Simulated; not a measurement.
Consider vertical energies of changing the electron count of C3H7BO, SMILES C=CB(C)O (the DFT code, driven from Python).

Script `ip_c3h7bo.py`:
```python
import dft as az

config = {
    "basis": "6-31G*",
    "functional": "pbe",
}


def energy(molecule, charge=0, unpaired=0):
    calc = (
        molecule.calculation()
        .basis(gaussian=config["basis"])
        .functional(config["functional"])
    )
    if charge:
        calc = calc.charge(charge)
    if unpaired:
        calc = calc.spin("collinear", total=unpaired)
    return calc.run(threads=1).report["free_energy_ev"]


def main() -> None:
    c3h7bo = (
        az.Crystal.molecule()
        .atom("C", [-1.6211, 1.2913, 0.1824])
        .atom("C", [-1.0873, 0.1345, 0.1238])
        .atom("B", [0.4183, -0.0288, -0.1851])
        .atom("C", [1.1635, -1.4738, -0.2223])
        .atom("O", [1.296, 1.1323, -0.4336])
        .atom("H", [-2.7323, 1.426, 0.3769])
        .atom("H", [-1.0805, 2.2528, 0.0083])
        .atom("H", [-1.6421, -0.7357, 0.29])
        .atom("H", [0.9568, -1.9646, 0.806])
        .atom("H", [2.1756, -1.4121, -0.4215])
        .atom("H", [0.5795, -2.0833, -0.9866])
        .atom("H", [1.6506, 1.4061, 0.4956])
    )

    parent = energy(c3h7bo, 0, 0)
    cation = energy(c3h7bo, 1, 1)
    print(f"E(N)   = {parent:.5f} eV")
    print(f"E(N-1) = {cation:.5f} eV  (1 unpaired)")
    print(f"vertical ionisation energy {cation - parent:.3f} eV")


if __name__ == "__main__":
    main()
```

What does it cost to change the electron count at this fixed geometry?

At this unrelaxed geometry removing an electron costs 9.02 eV.

The output:

```console
$ python ip_c3h7bo.py
E(N)   = -5940.21761 eV
E(N-1) = -5931.19683 eV  (1 unpaired)
vertical ionisation energy 9.021 eV
```

What to keep in mind:
- These settings explore the input space; basis and method may be short of convergence.
- The geometry is a force-field or estimated start, not a minimum of this method, and the basis set is short of its limit. All parts are taken at fixed geometry, without zero-point energy. At an unrelaxed start these energies can be a whole eV from those at the minimum, and a small affinity can change sign.
- It ran for 7.8 s on 1 thread of Arm Neoverse V2, with other jobs on the host, peak memory 0.21 GiB.

(Lines on the test bed's own set-up are left out of the output.)
